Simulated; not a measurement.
**BaAu2: one candidate structure**

Where does BaAu2 go from the start given, fluorite type (Fm-3m, No. 225)?

Method: DFT PBE, scalar-relativistic, plane waves, PAW.

## 1. The starting structure

The structure is cubic, space group Fm-3m (No. 225). The conventional cell has a = 6.883 Å, b = 6.883 Å, c = 6.883 Å, α = 90.00°, β = 90.00°, γ = 90.00°. Around Ba (site symmetry m-3m) lie 8 Au at 2.98 Å. Au (site symmetry -43m) has 4 Ba at 2.98 Å as nearest neighbours.

As a file:

```
Ba Au
1.0
     0.00000    3.44168    3.44168
     3.44168    0.00000    3.44168
     3.44168    3.44168    0.00000
Ba Au
1 2
Direct
  0.00000 0.00000 0.00000
  0.25000 0.25000 0.25000
  0.75000 0.75000 0.75000
```

## 2. Probe: one point at the start

input.yaml

```yaml
crystal:
  lattice:
    - [0.0, 3.4416820266, 3.4416820266]
    - [3.4416820266, 0.0, 3.4416820266]
    - [3.4416820266, 3.4416820266, 0.0]
  atoms:
    - { symbol: Ba, position: [0.0, 0.0, 0.0] }
    - { symbol: Au, position: [0.25, 0.25, 0.25] }
    - { symbol: Au, position: [0.75, 0.75, 0.75] }
basis:
  ecutwfc: 420
kpoints:
  mp_grid: { grid: [4, 4, 4] }
hamiltonian:
  xc: pbe
scf:
  occupations: { method: gaussian, width: 0.1 }
  lower_state_search: "off"
output:
  forces: true
  stress: true
  eigenvalues: true
```

Run with:

```console
dft run input.yaml --threads 1 --pin off --max-ram 2560MiB --backend cpu --events-out ev --progress --plain --runs-dir out
```

The program printed (excerpt; [...] marks lines left out):

```text
Warning: RAYON_NUM_THREADS=1 ignored (pool sized by the plan → 1); use --threads N
[...]
Pseudopotentials: kind: paw
Pseudopotential: Ba, paw, valence charge 10, recommended cutoff 420 eV (normal), Ba.paw
Pseudopotential: Au, paw, valence charge 19, recommended cutoff 420 eV (normal), Au.paw
Functional definition: PBE
[...]
Crystal: 3 atoms, lattice volume = 81.535 Å³
Basis set: ecut = 420 eV, 1639 PW (Γ), exchange–correlation on 72×72×72 points (8 copies of the dense FFT grid, shifted against one another)
Bands: 29, of which v1, the nominal top of the filled ones, is band 24 counted from 1 (23 counted from 0)
Symmetry: 48 space group operations
Space group: Fm-3m (ITA 225), of the structure as read, at distance tolerance 4.3e-5 Å
k-points: 8 of 64
[...]
SCF iter   1: F=—  HF=-32248.502643 eV  |F-HF|=—  |Δ(HF+E_count)|=         —  Δρ=2.99e-3  dr2=1.23e-2  ethr=1.77e-3  ⟨swp⟩=7.8  Hψ=1130  notcnv=0
[...]
SCF iter   7: F=-32248.503180 eV  HF=-32248.503180 eV  |F-HF|=1.27e-8  |Δ(HF+E_count)|=   1.15e-7  Δρ=3.75e-6  dr2=1.83e-8  ethr=2.08e-10  ⟨swp⟩=9.6  Hψ=1133  notcnv=0
[...]
SCF converged after 7 iterations
Free energy (F): -32248.503180 eV
[...]
E sigma→0 (E₀):  -32248.501974 eV
Entropy (-TS):   -0.002411 eV (-0.804 meV/atom)
Fermi energy:    11.922882 eV
[...]
--- Forces (eV/Å), atoms counted from 1 ---
  atom   1  Ba    -0.00000000     0.00000000    -0.00000000
  atom   2  Au     0.00000000    -0.00000000     0.00000000
  atom   3  Au     0.00000000     0.00000000    -0.00000000
[...]
--- Stress (GPa, compression-positive) ---
       14.756766       0.000000       0.000000
        0.000000      14.756766      -0.000000
       -0.000000       0.000000      14.756766
  P = ⅓ Tr σ = 14.7568 GPa (147.568 kbar)
--- Band table (eV; the first three rows and the last of 8) ---
[...]
```

Run time: 1.4 s. Hardware: 1 thread of Intel Xeon Platinum 8488C (Sapphire Rapids), shared host; peak memory 0.37 GiB.

Read-out: pressure 14.8 GPa, largest force 0.00 eV/Å, gap on this mesh none (metal). With stress or forces this large, a rough relaxation on a coarse mesh goes ahead of the careful one.

## 3. A loose first relaxation

input.yaml: that of step 2 with these lines changed.

```diff
@@ -22 +22,6 @@
   eigenvalues: true
+relax:
+  adjacent_minimum: "off"
+  f_tol: 0.04
+  max_steps: 70
+  cell: { stress_tol: 0.4 }
```

Run with:

```console
dft run input.yaml --threads 1 --pin off --max-ram 2560MiB --backend cpu --events-out ev --progress --plain --runs-dir out
```

The program printed:

```text
Warning: RAYON_NUM_THREADS=1 ignored (pool sized by the plan → 1); use --threads N
Engine: dft, x86_64-unknown-linux-gnu
[... 4 set-up lines as earlier in the session ...]
  parameter kappa = 0.804
  parameter beta = 0.06672455060314922
  exchange = pbe_x(kappa = kappa, mu = beta*pi^2/3)
  correlation = pbe_c(beta = beta)
Crystal: 3 atoms, lattice volume = 81.535 Å³
Basis set: ecut = 420 eV, 1639 PW (Γ), exchange–correlation on 72×72×72 points (8 copies of the dense FFT grid, shifted against one another)
Bands: 29, of which v1, the nominal top of the filled ones, is band 24 counted from 1 (23 counted from 0)
[... 2 set-up lines as earlier in the session ...]
k-points: 8 of 64
Non-local potential: Ba, projectors of the file, l = 0: 3, l = 1: 2, l = 2: 2, l = 3: 2
Non-local potential: Au, projectors of the file, l = 0: 3, l = 1: 2, l = 2: 2, l = 3: 1
PAW form: soft (Blöchl's): semilocal exchange-correlation on the pseudo side does not see the compensation charge
PAW one-centre angular grid: Ba, 194 points (default); XC on 64 Gauss nodes
PAW one-centre angular grid: Au, 590 points (default); XC on 64 Gauss nodes
Initial density: superposition of atomic densities (neutral atoms: chi_scale 0, normalization atom), corrected by the library's trained network
Initial wavefunctions: pseudopotential atomic-orbital guess
Functional: x = pbe(κ = 0.804, μ = 0.2195149727645171), c = pbe(β = 0.06672455060314922)
SCF iter   1: F=—  HF=-32248.502643 eV  |F-HF|=—  |Δ(HF+E_count)|=         —  Δρ=2.99e-3  dr2=1.23e-2  ethr=1.77e-3  ⟨swp⟩=7.8  Hψ=1130  notcnv=0
preconditioner: auto → none  [insulator: Δε(μ)=0.358 eV  Ē_g=8.781 eV  σ=0.100 eV  W_gap=0.67  n_scr=14 (ndim 8)  ℏωp=22.5 eV  f_vac=0.061  D(μ)=0.48/eV (n_scr^D=0)  ε∞_Penn≈7.6]
SCF iter   2: F=—  HF=-32248.503017 eV  |F-HF|=—  |Δ(HF+E_count)|=   3.74e-4  Δρ=2.34e-3  dr2=4.52e-3  ethr=2.55e-5  ⟨swp⟩=2.5  Hψ=510  notcnv=0  defer=2
SCF iter   3: F=—  HF=-32248.502703 eV  |F-HF|=—  |Δ(HF+E_count)|=   3.14e-4  Δρ=8.47e-4  dr2=8.13e-4  ethr=9.42e-6  ⟨swp⟩=2.0  Hψ=367  notcnv=0  defer=2
SCF iter   4: F=—  HF=-32248.503086 eV  |F-HF|=—  |Δ(HF+E_count)|=   3.83e-4  Δρ=3.74e-4  dr2=1.81e-4  ethr=1.69e-6  ⟨swp⟩=2.0  Hψ=360  notcnv=0  defer=2
SCF iter   5: F=—  HF=-32248.503166 eV  |F-HF|=—  |Δ(HF+E_count)|=   7.98e-5  Δρ=1.04e-4  dr2=1.51e-5  ethr=3.78e-7  ⟨swp⟩=2.0  Hψ=318  notcnv=0  defer=2
SCF iter   6: F=—  HF=-32248.503179 eV  |F-HF|=—  |Δ(HF+E_count)|=   1.33e-5  Δρ=1.05e-5  dr2=1.04e-7  ethr=3.14e-8  ⟨swp⟩=2.0  Hψ=394  notcnv=0  defer=2
SCF iter   7: F=-32248.503180 eV  HF=-32248.503180 eV  |F-HF|=1.27e-8  |Δ(HF+E_count)|=   1.15e-7  Δρ=3.75e-6  dr2=1.83e-8  ethr=2.08e-10  ⟨swp⟩=9.6  Hψ=1133  notcnv=0
SCF 1 converged in 7 iterations: F = -32248.503180 eV  dr2 = 1.83e-8
relax step   1: F+E_penalty+E_count = -32248.50317951 eV  Δ(F+E_penalty+E_count) = +0.000e0 eV  max|allowed force component| = 1.002e-17 eV/Å  Δτ_max = 0.0000 Å  P = +14.757 GPa  Ω = 81.535 Å³  (7 SCF iters, dr2 threshold 1.00e-7 eV, accepted)
Crystal: 3 atoms, lattice volume = 94.050 Å³
Basis set: ecut = 420 eV, 1837 PW (Γ), exchange–correlation on 72×72×72 points (8 copies of the dense FFT grid, shifted against one another)
Initial density: handed on by an earlier stage of this run
Initial wavefunctions: those handed on with the density
iter 1 solved again at ethr=7.30e-4 eV; its pass at ethr=3.10e-3 eV (dr2=3.50e-1 eV) is discarded
SCF iter   1: F=—  HF=-32249.357916 eV  |F-HF|=—  |Δ(HF+E_count)|=         —  Δρ=1.41e-2  dr2=3.55e-1  ethr=7.30e-4  ⟨swp⟩=1.8  Hψ=1655  notcnv=0
preconditioner: auto → none  [insulator: Δε(μ)=0.793 eV  Ē_g=8.509 eV  σ=0.100 eV  W_gap=0.67  n_scr=14 (ndim 8)  ℏωp=21.0 eV  f_vac=0.105  D(μ)=0.48/eV (n_scr^D=0)  ε∞_Penn≈7.1]
SCF iter   2: F=—  HF=-32249.286634 eV  |F-HF|=—  |Δ(HF+E_count)|=   7.13e-2  Δρ=1.16e-2  dr2=1.28e-1  ethr=7.30e-4  ⟨swp⟩=3.8  Hψ=508  notcnv=0
SCF iter   3: F=—  HF=-32249.254562 eV  |F-HF|=—  |Δ(HF+E_count)|=   3.21e-2  Δρ=2.61e-3  dr2=5.12e-3  ethr=2.66e-4  ⟨swp⟩=2.6  Hψ=498  notcnv=0  defer=8
SCF iter   4: F=—  HF=-32249.253773 eV  |F-HF|=—  |Δ(HF+E_count)|=   7.89e-4  Δρ=7.36e-4  dr2=3.58e-4  ethr=1.07e-5  ⟨swp⟩=2.2  Hψ=414  notcnv=0  defer=8
SCF iter   5: F=—  HF=-32249.253836 eV  |F-HF|=—  |Δ(HF+E_count)|=   6.31e-5  Δρ=9.98e-5  dr2=6.27e-6  ethr=7.46e-7  ⟨swp⟩=2.6  Hψ=424  notcnv=0  defer=8
SCF iter   6: F=—  HF=-32249.253854 eV  |F-HF|=—  |Δ(HF+E_count)|=   1.79e-5  Δρ=1.97e-5  dr2=4.17e-7  ethr=1.31e-8  ⟨swp⟩=2.9  Hψ=461  notcnv=0  defer=8
SCF iter   7: F=-32249.253854 eV  HF=-32249.253854 eV  |F-HF|=7.28e-12  |Δ(HF+E_count)|=   3.13e-8  Δρ=3.92e-6  dr2=1.09e-8  ethr=6.25e-10  ⟨swp⟩=9.9  Hψ=1316  notcnv=0
SCF 2 converged in 7 iterations: F = -32249.253854 eV  dr2 = 1.09e-8
relax step   2: F+E_penalty+E_count = -32249.25385355 eV  Δ(F+E_penalty+E_count) = -7.507e-1 eV  max|allowed force component| = 4.626e-18 eV/Å  Δτ_max = 0.0000 Å  P = +5.593 GPa  Ω = 94.050 Å³  energy of the carried Pulay correction = -1.949e-3 eV  (7 SCF iters, dr2 threshold 3.00e-7 eV, accepted)
Crystal: 3 atoms, lattice volume = 103.741 Å³
Basis set: ecut = 420 eV, 2085 PW (Γ), exchange–correlation on 72×72×72 points (8 copies of the dense FFT grid, shifted against one another)
iter 1 solved again at ethr=3.67e-4 eV; its pass at ethr=3.10e-3 eV (dr2=1.76e-1 eV) is discarded
SCF iter   1: F=—  HF=-32249.516451 eV  |F-HF|=—  |Δ(HF+E_count)|=         —  Δρ=9.24e-3  dr2=1.78e-1  ethr=3.67e-4  ⟨swp⟩=2.0  Hψ=1673  notcnv=0
preconditioner: auto → Resta (q_TF=auto, 2.399 Å⁻¹)  ε∞=7.0  [insulator: Δε(μ)=0.923 eV  Ē_g=8.167 eV  σ=0.100 eV  W_gap=0.67  n_scr=26 (ndim 8)  ℏωp=20.0 eV  f_vac=0.121  D(μ)=0.48/eV (n_scr^D=0)  ε∞_Penn≈7.0]
SCF iter   2: F=—  HF=-32249.471266 eV  |F-HF|=—  |Δ(HF+E_count)|=   4.52e-2  Δρ=3.87e-3  dr2=2.39e-2  ethr=3.67e-4  ⟨swp⟩=2.9  Hψ=417  notcnv=0
SCF iter   3: F=—  HF=-32249.464508 eV  |F-HF|=—  |Δ(HF+E_count)|=   6.76e-3  Δρ=1.62e-3  dr2=4.90e-3  ethr=4.97e-5  ⟨swp⟩=2.1  Hψ=419  notcnv=0
SCF iter   4: F=—  HF=-32249.463354 eV  |F-HF|=—  |Δ(HF+E_count)|=   1.15e-3  Δρ=4.04e-4  dr2=3.59e-4  ethr=1.02e-5  ⟨swp⟩=2.2  Hψ=393  notcnv=0
SCF iter   5: F=—  HF=-32249.463468 eV  |F-HF|=—  |Δ(HF+E_count)|=   1.14e-4  Δρ=1.60e-4  dr2=4.17e-5  ethr=7.49e-7  ⟨swp⟩=2.0  Hψ=412  notcnv=0
SCF iter   6: F=—  HF=-32249.463552 eV  |F-HF|=—  |Δ(HF+E_count)|=   8.38e-5  Δρ=4.73e-5  dr2=5.77e-6  ethr=8.69e-8  ⟨swp⟩=2.1  Hψ=387  notcnv=0
SCF iter   7: F=-32249.463563 eV  HF=-32249.463562 eV  |F-HF|=7.28e-7  |Δ(HF+E_count)|=   1.08e-5  Δρ=1.42e-5  dr2=2.29e-7  ethr=6.25e-10  ⟨swp⟩=8.8  Hψ=1578  notcnv=0
SCF 3 converged in 7 iterations: F = -32249.463563 eV  dr2 = 2.29e-7
relax step   3: F+E_penalty+E_count = -32249.46356310 eV  Δ(F+E_penalty+E_count) = -2.097e-1 eV  max|allowed force component| = 8.963e-18 eV/Å  Δτ_max = 0.0000 Å  P = +1.681 GPa  Ω = 103.741 Å³  energy of the carried Pulay correction = -3.280e-3 eV  (7 SCF iters, dr2 threshold 3.00e-7 eV, accepted)
Crystal: 3 atoms, lattice volume = 109.914 Å³
Basis set: ecut = 420 eV, 2109 PW (Γ), exchange–correlation on 72×72×72 points (8 copies of the dense FFT grid, shifted against one another)
iter 1 solved again at ethr=1.29e-4 eV; its pass at ethr=3.10e-3 eV (dr2=6.18e-2 eV) is discarded
SCF iter   1: F=—  HF=-32249.510826 eV  |F-HF|=—  |Δ(HF+E_count)|=         —  Δρ=5.28e-3  dr2=6.31e-2  ethr=1.29e-4  ⟨swp⟩=2.1  Hψ=1599  notcnv=0
preconditioner: auto → Resta (q_TF=auto, 2.376 Å⁻¹)  ε∞=7.0  [insulator: Δε(μ)=0.972 eV  Ē_g=7.951 eV  σ=0.100 eV  W_gap=0.67  n_scr=26 (ndim 8)  ℏωp=19.4 eV  f_vac=0.131  D(μ)=0.48/eV (n_scr^D=0)  ε∞_Penn≈7.0]
SCF iter   2: F=—  HF=-32249.494954 eV  |F-HF|=—  |Δ(HF+E_count)|=   1.59e-2  Δρ=2.19e-3  dr2=8.48e-3  ethr=1.29e-4  ⟨swp⟩=2.2  Hψ=354  notcnv=0
SCF iter   3: F=—  HF=-32249.492480 eV  |F-HF|=—  |Δ(HF+E_count)|=   2.47e-3  Δρ=9.48e-4  dr2=1.94e-3  ethr=1.77e-5  ⟨swp⟩=2.0  Hψ=392  notcnv=0
SCF iter   4: F=—  HF=-32249.492030 eV  |F-HF|=—  |Δ(HF+E_count)|=   4.51e-4  Δρ=2.58e-4  dr2=1.31e-4  ethr=4.03e-6  ⟨swp⟩=2.1  Hψ=403  notcnv=0
SCF iter   5: F=—  HF=-32249.492077 eV  |F-HF|=—  |Δ(HF+E_count)|=   4.77e-5  Δρ=8.80e-5  dr2=1.42e-5  ethr=2.74e-7  ⟨swp⟩=2.1  Hψ=420  notcnv=0
SCF iter   6: F=—  HF=-32249.492098 eV  |F-HF|=—  |Δ(HF+E_count)|=   2.09e-5  Δρ=3.14e-5  dr2=2.01e-6  ethr=2.96e-8  ⟨swp⟩=2.0  Hψ=385  notcnv=0
SCF iter   7: F=—  HF=-32249.492103 eV  |F-HF|=—  |Δ(HF+E_count)|=   4.55e-6  Δρ=1.34e-5  dr2=3.10e-7  ethr=6.25e-10  ⟨swp⟩=9.4  Hψ=1363  notcnv=0
SCF iter   8: F=-32249.492103 eV  HF=-32249.492103 eV  |F-HF|=4.98e-9  |Δ(HF+E_count)|=   5.08e-7  Δρ=2.74e-6  dr2=1.36e-8  ethr=6.25e-10  ⟨swp⟩=7.5  Hψ=1099  notcnv=0
SCF 4 converged in 8 iterations: F = -32249.492103 eV  dr2 = 1.36e-8
relax step   4: F+E_penalty+E_count = -32249.49210325 eV  Δ(F+E_penalty+E_count) = -2.854e-2 eV  max|allowed force component| = 5.686e-18 eV/Å  Δτ_max = 0.0000 Å  P = -0.096 GPa  Ω = 109.914 Å³  energy of the carried Pulay correction = -4.058e-3 eV  (8 SCF iters, dr2 threshold 3.00e-7 eV, accepted)
Initial wavefunctions: pseudopotential atomic-orbital guess (no wavefunctions were taken with the density)
iter 1 solved again at ethr=3.17e-6 eV; its pass at ethr=3.10e-3 eV (dr2=1.52e-3 eV) is discarded
SCF iter   1: F=—  HF=-32249.397960 eV  |F-HF|=—  |Δ(HF+E_count)|=         —  Δρ=2.92e-3  dr2=4.18e-4  ethr=3.17e-6  ⟨swp⟩=3.6  Hψ=1639  notcnv=0
preconditioner: auto → Resta (q_TF=auto, 2.376 Å⁻¹)  ε∞=7.1  [insulator: Δε(μ)=0.877 eV  Ē_g=7.854 eV  σ=0.100 eV  W_gap=0.67  n_scr=26 (ndim 8)  ℏωp=19.4 eV  f_vac=0.128  D(μ)=0.48/eV (n_scr^D=0)  ε∞_Penn≈7.1]
SCF iter   2: F=—  HF=-32249.469695 eV  |F-HF|=—  |Δ(HF+E_count)|=   7.17e-2  Δρ=1.47e-3  dr2=7.53e-5  ethr=8.70e-7  ⟨swp⟩=2.2  Hψ=425  notcnv=0
SCF iter   3: F=—  HF=-32249.498169 eV  |F-HF|=—  |Δ(HF+E_count)|=   2.85e-2  Δρ=5.68e-4  dr2=1.61e-5  ethr=1.57e-7  ⟨swp⟩=2.5  Hψ=381  notcnv=0
SCF iter   4: F=—  HF=-32249.504676 eV  |F-HF|=—  |Δ(HF+E_count)|=   6.51e-3  Δρ=8.35e-5  dr2=6.31e-7  ethr=3.36e-8  ⟨swp⟩=2.0  Hψ=370  notcnv=0
SCF iter   5: F=—  HF=-32249.504836 eV  |F-HF|=—  |Δ(HF+E_count)|=   1.59e-4  Δρ=1.05e-5  dr2=5.66e-8  ethr=1.32e-9  ⟨swp⟩=2.2  Hψ=417  notcnv=0
SCF iter   6: F=—  HF=-32249.504838 eV  |F-HF|=—  |Δ(HF+E_count)|=   2.23e-6  Δρ=3.00e-6  dr2=1.63e-8  ethr=1.18e-10  ⟨swp⟩=2.1  Hψ=378  notcnv=0
SCF iter   7: F=—  HF=-32249.504838 eV  |F-HF|=—  |Δ(HF+E_count)|=   9.67e-8  Δρ=7.27e-7  dr2=2.16e-9  ethr=3.39e-11  ⟨swp⟩=2.4  Hψ=371  notcnv=0
SCF iter   8: F=-32249.504838 eV  HF=-32249.504838 eV  |F-HF|=6.04e-10  |Δ(HF+E_count)|=   3.00e-9  Δρ=5.71e-7  dr2=6.35e-10  ethr=4.00e-12  ⟨swp⟩=5.2  Hψ=959  notcnv=0
SCF 5 converged in 8 iterations: F = -32249.504838 eV  dr2 = 6.35e-10
relax step   5: F+E_penalty+E_count = -32249.50483790 eV  Δ(F+E_penalty+E_count) = -1.273e-2 eV  max|allowed force component| = 4.915e-18 eV/Å  Δτ_max = 0.0000 Å  P = +0.196 GPa  Ω = 109.914 Å³  stress off target by 1.96e-1 GPa  SCF on the basis re-selected at this cell (its energy is not comparable with the rows above)  (8 SCF iters)
basis re-selected at this cell: Δ(F+E_penalty+E_count) = -1.273e-2 eV, ΔP = +0.293 GPa vs the last step (what re-selecting the basis moved, of the pressure what is left beyond the Pulay correction that the steps carried, after the strain that the cell walked since its last selection, with what the two solves' SCF thresholds leave and, on support functions, any second-order correction that the steps lacked; it is no measure of the basis error at this ecutwfc). This SCF's stress stands 1.96e-1 GPa from its target on what of the cell is left free (relax.cell.stress_tol is 4.00e-1 GPa) and its largest allowed force component is 4.92e-18 eV/Å (relax.f_tol is 4.00e-2 eV/Å): within both
SCF converged after 8 iterations
Free energy (F): -32249.504838 eV
Harris-Foulkes:  -32249.504838 eV  (|F-HF|=6.04e-10)
Internal energy: -32249.502428 eV  (E = F + TS)
E sigma→0 (E₀):  -32249.503633 eV
Entropy (-TS):   -0.002410 eV (-0.803 meV/atom)
Fermi energy:    8.154226 eV
--- Per-component energies (eV) ---
  E_band       = -894.554358
  E_kinetic    = 1383.858043
  E_local      = -6329.525892  (includes V_loc(G=0)·N_el)
  E_nonlocal   = 202.844338
  E_hartree    = 2648.721708
  E_xc         = -624.355944
  E_vxc        = -685.785635  (∫ρ·V_xc dr)
  E_paw        = -24640.522774  (= ΣΔE_a)
  E_vpaw       = -763.389221  (= ΣTr[D̂ρ^β])
  E_aug_tail   = 0.002819  (compensation charges beyond the density's cutoff)
  E_ewald      = -4890.524726
  E_smearing   = -0.002410  (= −TS)
  E_closure    = -0.000000  (closes the sum)
  Σ components = -32249.504838   (vs F -32249.504838, Δ=0.00e0)
--- Forces (eV/Å), atoms counted from 1 ---
  atom   1  Ba    -0.00000000     0.00000000    -0.00000000
  atom   2  Au    -0.00000000    -0.00000000    -0.00000000
  atom   3  Au     0.00000000     0.00000000    -0.00000000
  max |Σ_I F_I| component: 5.20e-18 eV/Å
--- Stress (GPa, compression-positive) ---
        0.196334       0.000000       0.000000
        0.000000       0.196334       0.000000
        0.000000       0.000000       0.196334
  P = ⅓ Tr σ = 0.1963 GPa (1.963 kbar)
--- Band table (eV; the first three rows and the last of 8) ---
  k-point 0: bands = ["-96.1959", "-96.1958", "-47.6460", "-47.6460", "-47.6460", "-47.6436", "-47.6436", "-47.6436", "-19.2278", "-4.5024", "-4.5024", "-4.5024", "3.7917", "4.6112", "4.6112", "5.1550", "5.1550", "5.1550", "5.3612", "5.3612", "5.3612", "5.7759", "5.7759", "8.7625", "9.5304", "9.5304", "9.5304", "12.8289", "12.8289"]
  k-point 1: bands = ["-96.1959", "-96.1958", "-47.6456", "-47.6456", "-47.6456", "-47.6439", "-47.6439", "-47.6439", "-19.2252", "-4.5536", "-4.5044", "-4.5044", "4.3731", "4.7557", "4.7557", "4.9944", "5.1108", "5.1108", "5.3655", "5.3655", "5.4337", "5.5620", "5.5620", "7.1138", "10.0130", "10.0130", "11.5663", "12.2697", "12.2697"]
  k-point 2: bands = ["-96.1959", "-96.1959", "-47.6448", "-47.6448", "-47.6448", "-47.6448", "-47.6448", "-47.6448", "-19.2226", "-4.6020", "-4.5065", "-4.5065", "5.0585", "5.0585", "5.0746", "5.0838", "5.0838", "5.0917", "5.1859", "5.1859", "5.2455", "5.3748", "5.3748", "6.4023", "10.3838", "10.3838", "12.0915", "12.2081", "12.9049"]
  k-point 7: bands = ["-96.1959", "-96.1959", "-47.6463", "-47.6463", "-47.6448", "-47.6448", "-47.6433", "-47.6433", "-19.2209", "-4.5674", "-4.5674", "-4.5158", "4.6667", "4.6667", "4.9655", "5.0034", "5.1546", "5.1546", "5.1741", "5.3276", "5.3988", "5.3988", "6.7649", "6.7649", "9.2269", "9.2363", "11.9356", "11.9356", "12.6125"]
--- Relaxed structure (4 steps of the walk, 4 accepted, 1 SCFs on fresh bases) ---
  F+E_penalty+E_count = -32249.50483790 eV   max|allowed force component| = 4.915e-18 eV/Å   (the final SCF, on the basis selected at the relaxed cell)
  cell:  # Å, volume = 109.9142 Å³
    - [-4.3947580416316225e-34, 3.801963519778994, 3.801963519778994]
    - [3.801963519778994, -1.5891191864333945e-33, 3.801963519778994]
    - [3.801963519778994, 3.801963519778994, 3.184607520559724e-36]
  atoms:
    - { symbol: Ba, position: [3.625918056535572e-34, -2.638378179928054e-34, -2.7632172100747e-34] }
    - { symbol: Au, position: [0.25, 0.25, 0.25] }
    - { symbol: Au, position: [0.75, 0.75, 0.75] }
```

It took 7.7 s on 1 thread of Intel Xeon Platinum 8488C (Sapphire Rapids), shared host; peak memory 0.4 GiB.

The steps of the relaxation:

```csv
step,energy from step 1 (eV/cell),largest force component (eV/Å),pressure (GPa),volume (Å³)
1,0.0000,0.0000,14.76,81.53
2,-0.7507,0.0000,5.59,94.05
3,-0.9604,0.0000,1.68,103.74
4,-0.9889,0.0000,-0.10,109.91
5,-1.0017,0.0000,0.20,109.91
```

Step 1 is the start. Step 5 repeats the geometry before it on a plane-wave basis chosen anew for that cell, so its energy need not be comparable with the rows above.

Lengths and angles in the start's conventional setting:

|  | before | after | change |
| --- | --- | --- | --- |
| a (Å) | 6.883 | 7.604 | +10.5 % |
| b (Å) | 6.883 | 7.604 | +10.5 % |
| c (Å) | 6.883 | 7.604 | +10.5 % |
| volume (Å³/atom) | 27.18 | 36.64 | +34.8 % |
| shortest distance (Å) | 2.981 | 3.293 | +10.5 % |
| space group (0.01 Å) | Fm-3m | Fm-3m | same |

Forces and stress were held to the start's 48 operations: a distortion of lower symmetry was not tested.

[end of part 1 of 2]
